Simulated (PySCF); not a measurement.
**C₆H₇F₃: runs on many settings**

Which settings matter for C₆H₇F₃ (`C=C(/C=C\F)CC(F)F`)?

Programs: PySCF 2.14.0, with density-fitted response routines of our own. Each step states its level of theory. These are calculated values for one molecule in the gas phase, unless marked as measured. Atoms count from 0, in the outputs and in this text.

**1. The molecule as given**

16 atoms, charge 0, multiplicity 1; geometry from: GFN2-xTB.

Bonds of the start (Å): C0–C1 1.33, C1–C2 1.46, C2–C3 1.33, C3–F4 1.34, C1–C5 1.51, C5–C6 1.52, C6–F7 1.36, C6–F8 1.36, C0–H9 1.08, C0–H10 1.08, C2–H11 1.08, C3–H12 1.08, C5–H13 1.09, C5–H14 1.09, C6–H15 1.10.

**2. Nuclear shieldings: PBE0/pcSseg-1**

The job: settings as JSON, then the geometry in Å.

```
{"job": {"kind": "nmr", "xc": "PBE0", "basis": "pcSseg-1"}, "charge": 0, "multiplicity": 1}
C     -0.017675    -1.069563     1.773745
C     -0.251431    -0.268840     0.733525
C     -1.494504    -0.397794    -0.011816
C     -1.928898     0.296559    -1.057980
F     -1.245493     1.287268    -1.656545
C      0.769521     0.755541     0.312620
C      1.563916     0.262947    -0.890747
F      2.480919     1.187959    -1.264728
F      2.269364    -0.853345    -0.574699
H      0.892152    -1.004097     2.343899
H     -0.726459    -1.818643     2.082030
H     -2.164550    -1.166118     0.345999
H     -2.881246     0.135374    -1.541152
H      0.302738     1.701685     0.039341
H      1.476707     0.933492     1.124630
H      0.947341     0.026521    -1.769531
```

Method: GIAO PBE0/pcSseg-1 NMR shielding, non-relativistic, gas phase.

Launch:

```console
> OMP_NUM_THREADS=1 python probes_run.py task.json out
```

The driver reads the jobs from task.json and runs them one after another.

The program printed:

```text
coarse grid: 14120 points
cycle   1  E = -531.5351051005  dE =  1.260e+00  |g| = 8.019e-01  |ddm| = 3.582e+00
cycle   2  E = -531.4206188512  dE =  1.145e-01  |g| = 1.153e+00  |ddm| = 1.229e+00
cycle   3  E = -531.6468661355  dE = -2.262e-01  |g| = 1.111e-01  |ddm| = 7.919e-01
cycle   4  E = -531.6492233736  dE = -2.357e-03  |g| = 6.225e-02  |ddm| = 1.628e-01
cycle   5  E = -531.6501673866  dE = -9.440e-04  |g| = 1.515e-02  |ddm| = 6.244e-02
cycle   6  E = -531.6502166844  dE = -4.930e-05  |g| = 3.546e-03  |ddm| = 1.341e-02
cycle   7  E = -531.6502195547  dE = -2.870e-06  |g| = 6.463e-04  |ddm| = 3.062e-03
final grid: 139664 points
cycle   8  E = -531.7240589405  dE = -5.603e-05  |g| = 8.199e-03  |ddm| = 3.466e-02
cycle   9  E = -531.7240513402  dE =  7.600e-06  |g| = 1.078e-02  |ddm| = 1.473e-02
cycle  10  E = -531.7240741251  dE = -2.278e-05  |g| = 1.505e-03  |ddm| = 8.356e-03
cycle  11  E = -531.7240745350  dE = -4.099e-07  |g| = 3.482e-04  |ddm| = 1.327e-03
cycle  12  E = -531.7240745572  dE = -2.220e-08  |g| = 1.731e-04  |ddm| = 3.770e-04
cycle  13  E = -531.7240745639  dE = -6.729e-09  |g| = 2.131e-05  |ddm| = 1.516e-04
cycle  14  E = -531.7240745640  dE = -8.060e-11  |g| = 9.048e-06  |ddm| = 2.653e-05
converged SCF energy = -531.7240745640

GIAO shielding tensors (ppm)
atom      isotropic    diamagn.    paramagn.     s11        s22        s33       span
  0 C       56.938     252.569    -195.631    -43.782     71.741    142.854    186.636
  1 C       43.551     259.503    -215.952    -72.332     40.779    162.205    234.538
  2 C       67.402     255.919    -188.517    -33.272     96.493    138.984    172.256
  3 C       29.695     245.623    -215.928    -49.910     62.366     76.630    126.540
  4 F      296.718     477.590    -180.872    193.182    261.542    435.430    242.247
  5 C      141.499     248.308    -106.809    126.901    140.840    156.756     29.855
  6 C       65.322     243.375    -178.053     46.918     67.090     81.957     35.040
  7 F      306.153     469.743    -163.590    205.585    336.265    376.609    171.024
  8 F      307.125     473.787    -166.662    214.280    327.819    379.276    164.996
  9 H       26.293      31.183      -4.890     22.867     25.163     30.850      7.983
 10 H       26.241      31.007      -4.766     23.326     25.278     30.120      6.794
 11 H       26.183      31.891      -5.707     24.210     25.592     28.748      4.538
 12 H       24.918      27.718      -2.799     21.375     26.451     26.930      5.555
 13 H       28.311      30.823      -2.513     25.107     28.210     31.615      6.508
 14 H       29.038      30.787      -1.749     25.822     28.717     32.576      6.754
 15 H       25.469      29.759      -4.290     23.109     24.919     28.380      5.271
```

It took 26 s on 1 thread of Arm Neoverse V1, shared host; peak memory 1 GiB.

The references, computed at this level on geometries of the same kind, shield at (ppm): 1H TMS 31.72, 13C TMS 186.9, 19F CFCl3 170.9. Their shielding less the atom's gives the shift. The references are single molecules in the gas phase, so shifts against H2O, NH3, PH3, H3PO4 or CFCl3 are not on the usual liquid scales and can be off by tens of ppm. Atoms listed in one row are averaged.

```
   atoms                           environment  σ (ppm)  δ (ppm)  δ scaled to CDCl3
      C3                 alkene CH bonded to F     29.7    157.2              151.5
      C1       fully substituted alkene carbon     43.6    143.4              138.0
      C0                  terminal =CH2 carbon     56.9    130.0              125.0
      C6                  sp3 CH bonded to 2 F     65.3    121.6              116.8
      C2                             alkene CH     67.4    119.5              114.7
      C5                       allylic sp3 CH2    141.5     45.4               42.4
     H12  hydrogen on an alkene CH bonded to F    24.92     6.80               6.52
     H15   hydrogen on an sp3 CH bonded to 2 F    25.47     6.25               6.00
     H11              hydrogen on an alkene CH    26.18     5.53               5.32
     H10    hydrogen on a terminal =CH2 carbon    26.24     5.48               5.27
      H9    hydrogen on a terminal =CH2 carbon    26.29     5.42               5.22
H13, H14        hydrogen on an allylic sp3 CH2    28.67     3.04               2.97
      F4                      vinylic fluorine    296.7   -125.8                  –
  F7, F8               fluorine of a CF2 group    306.6   -135.7                  –
```

The scaled column applies a straight-line fit of computed shieldings to shifts measured in CDCl3; 19F shifts take a fit of their own (root-mean-square error 0.16 ppm for H, 1.9 ppm for C).

The run also stored atomic charges by several schemes (e):

```
 atoms  Mulliken    IAO  Hirshfeld  ESP fit
    C0     -0.03  -0.30      -0.09    -0.64
    C1     -0.40   0.01       0.00     0.44
    C2     -0.15  -0.21      -0.07    -0.53
    C3      0.26   0.13       0.05     0.15
    F4     -0.28  -0.27      -0.06    -0.16
    C5     -0.17  -0.30      -0.09    -0.47
    C6      0.52   0.46       0.14     0.51
F7, F8     -0.31  -0.31      -0.11    -0.25
```

Mayer bond orders: C0–C1 1.91, C1–C2 1.08, C2–C3 1.82, C3–F4 0.94, C1–C5 1.02, C5–C6 1.00, C6–F7 0.95, C6–F8 0.95.

**3. Ultraviolet spectrum: PBE0/def2-SVPD**

The job, as its differences from that of step 2:

```diff
@@ -1,2 +1,2 @@
-{"job": {"kind": "nmr", "xc": "PBE0", "basis": "pcSseg-1"}, "charge": 0, "multiplicity": 1}
+{"job": {"kind": "uv", "xc": "PBE0", "basis": "def2-SVPD", "nstates": 6, "ntriplets": 2}, "charge": 0, "multiplicity": 1}
 C     -0.017675    -1.069563     1.773745
```

Level: TDDFT PBE0/def2-SVPD, vertical, gas phase, core orbitals frozen in the response.

The program printed:

```text
coarse grid: 14120 points
cycle   1  E = -531.2284838294  dE =  1.186e+00  |g| = 7.448e-01  |ddm| = 6.874e+00
cycle   2  E = -531.1195559828  dE =  1.089e-01  |g| = 1.074e+00  |ddm| = 2.284e+00
cycle   3  E = -531.3317731227  dE = -2.122e-01  |g| = 1.075e-01  |ddm| = 1.460e+00
cycle   4  E = -531.3340840643  dE = -2.311e-03  |g| = 5.812e-02  |ddm| = 3.049e-01
cycle   5  E = -531.3349217390  dE = -8.377e-04  |g| = 1.461e-02  |ddm| = 1.117e-01
cycle   6  E = -531.3349682627  dE = -4.652e-05  |g| = 3.637e-03  |ddm| = 3.130e-02
cycle   7  E = -531.3349714100  dE = -3.147e-06  |g| = 5.376e-04  |ddm| = 7.613e-03
final grid: 139664 points
cycle   8  E = -531.4094956347  dE = -5.286e-05  |g| = 8.225e-03  |ddm| = 1.826e-01
cycle   9  E = -531.4094867453  dE =  8.889e-06  |g| = 1.097e-02  |ddm| = 3.553e-02
cycle  10  E = -531.4095109168  dE = -2.417e-05  |g| = 1.426e-03  |ddm| = 1.731e-02
cycle  11  E = -531.4095113241  dE = -4.073e-07  |g| = 3.203e-04  |ddm| = 2.490e-03
cycle  12  E = -531.4095113435  dE = -1.936e-08  |g| = 1.584e-04  |ddm| = 7.452e-04
cycle  13  E = -531.4095113494  dE = -5.933e-09  |g| = 2.393e-05  |ddm| = 3.068e-04
cycle  14  E = -531.4095113495  dE = -1.144e-10  |g| = 8.769e-06  |ddm| = 8.345e-05
converged SCF energy = -531.4095113495

Static polarisability (au): isotropic 77.274, principal 55.641 74.692 101.491

Singlet excitations
state   eV       nm        f      main configurations
  1   5.7594    215.3   0.53141   H->L 0.96
  2   6.4298    192.8   0.00294   H->L+1 0.97
  3   6.9170    179.2   0.00268   H-1->L 0.71, H->L+3 0.16
  4   7.2002    172.2   0.03082   H->L+2 0.86, H->L+3 0.09
  5   7.3285    169.2   0.01994   H->L+3 0.48, H-2->L 0.31, H-1->L 0.11
  6   7.4904    165.5   0.00420   H->L+4 0.49, H-2->L 0.18, H->L+3 0.11

Triplet excitations (Tamm-Dancoff, eV): 3.1664 5.1001
```

Run time: 46 s. Hardware: 1 thread of Arm Neoverse V1, shared host; peak memory 1.2 GiB.

The orbitals next to the gap, with their largest atomic shares:

```
orbital      eV                       atoms
 HOMO−3  -10.40   C1 17 %, C5 17 %, C2 15 %
 HOMO−2   -9.96   C1 15 %, F7 15 %, F8 12 %
 HOMO−1   -9.22   C2 18 %, C1 12 %, C5 11 %
   HOMO   -7.09   C0 25 %, C3 20 %, C1 17 %
   LUMO   -1.20   C0 26 %, C3 22 %, C1 17 %
 LUMO+1    0.56  C3 23 %, C2 16 %, H11 11 %
 LUMO+2    1.18  C0 17 %, H9 14 %, H14 11 %
```

With each of the 6 states as a Gaussian band of 0.4 eV half-width at 1/e, the curve within the window shown has maxima at 215 nm (ε 22,000), 171 nm (ε 2,200) L/(mol cm). Beyond the last state computed it falls off for lack of states. The curve at chosen wavelengths:

(nm, ε (L/mol/cm)): (159, 452), (162, 939), (165, 1535), (169, 2114), (172, 2148), (175, 1845), (178, 1373), (182, 803), (185, 571), (188, 596), (191, 1004), (195, 2520), (198, 4687), (201, 7825), (204, 11684), (208, 16909), (211, 19899), (214, 21404), (217, 21191), (221, 18588), (224, 15545), (227, 12207), (230, 9048), (234, 5592), (237, 3686), (240, 2326)

Ground-state properties from the same run:

```
           property  computed
  dipole moment (D)      3.15
polarisability (Å³)     11.45
 HOMO–LUMO gap (eV)      5.89
      −ε(HOMO) (eV)      7.09
```

**4. Nuclear shieldings: wB97X/def2-SVP**

The job, as its differences from that of step 3:

```diff
@@ -1,2 +1,2 @@
-{"job": {"kind": "uv", "xc": "PBE0", "basis": "def2-SVPD", "nstates": 6, "ntriplets": 2}, "charge": 0, "multiplicity": 1}
+{"job": {"kind": "nmr", "xc": "wB97X", "basis": "def2-SVP", "pop": false, "scf": {"aux": "def2-universal-jkfit"}}, "charge": 0, "multiplicity": 1}
 C     -0.017675    -1.069563     1.773745
```

With the program's defaults for keys left out, this is: GIAO wB97X/def2-SVP NMR shielding, non-relativistic, gas phase.

The program printed:

```text
final grid: 139664 points
cycle   1  E = -531.6470794306  dE =  1.551e+00  |g| = 9.056e-01  |ddm| = 4.142e+00
cycle   2  E = -531.6603550486  dE = -1.328e-02  |g| = 9.524e-01  |ddm| = 1.451e+00
cycle   3  E = -531.8084490614  dE = -1.481e-01  |g| = 5.531e-02  |ddm| = 7.277e-01
cycle   4  E = -531.8092139021  dE = -7.648e-04  |g| = 2.414e-02  |ddm| = 9.102e-02
cycle   5  E = -531.8093693139  dE = -1.554e-04  |g| = 9.187e-03  |ddm| = 3.729e-02
cycle   6  E = -531.8093927657  dE = -2.345e-05  |g| = 2.273e-03  |ddm| = 1.288e-02
cycle   7  E = -531.8093950528  dE = -2.287e-06  |g| = 8.650e-04  |ddm| = 4.153e-03
cycle   8  E = -531.8093954831  dE = -4.303e-07  |g| = 2.233e-04  |ddm| = 2.454e-03
cycle   9  E = -531.8093955054  dE = -2.234e-08  |g| = 1.178e-04  |ddm| = 5.719e-04
cycle  10  E = -531.8093955095  dE = -4.026e-09  |g| = 2.665e-05  |ddm| = 2.382e-04
cycle  11  E = -531.8093955098  dE = -2.938e-10  |g| = 1.149e-05  |ddm| = 7.142e-05
converged SCF energy = -531.8093955098

GIAO shielding tensors (ppm)
atom      isotropic    diamagn.    paramagn.     s11        s22        s33       span
  0 C       74.919     253.744    -178.824    -21.560     87.947    158.371    179.931
  1 C       62.595     255.950    -193.354    -51.159     62.704    176.241    227.399
  2 C       85.762     253.729    -167.967     -9.870    110.959    156.198    166.068
  3 C       50.918     248.793    -197.875    -28.120     82.213     98.661    126.782
  4 F      326.358     479.491    -153.133    234.169    289.208    455.698    221.529
  5 C      157.019     251.128     -94.110    144.614    156.043    170.398     25.784
  6 C       82.457     245.510    -163.053     62.270     84.721    100.380     38.110
  7 F      333.394     465.094    -131.700    239.668    355.014    405.501    165.833
  8 F      332.828     472.103    -139.275    249.027    341.937    407.522    158.495
  9 H       26.673      32.670      -5.997     23.201     25.598     31.220      8.019
 10 H       26.693      32.362      -5.669     23.750     25.679     30.651      6.901
 11 H       26.643      32.287      -5.644     24.596     25.885     29.448      4.852
 12 H       25.483      28.637      -3.154     22.018     26.710     27.720      5.701
 13 H       28.667      32.592      -3.925     25.322     28.562     32.117      6.795
 14 H       29.387      31.753      -2.366     26.111     29.088     32.962      6.851
 15 H       25.916      31.939      -6.023     23.438     25.509     28.800      5.362
```

Run time: 25 s. Hardware: 1 thread of Arm Neoverse V1, shared host; peak memory 0.87 GiB.

In short: δ C3 147.8, C1 136.1, C0 123.8, C6 116.2, H12 6.43, H15 6.00 ppm.

(Continued in part 2 of 2.)
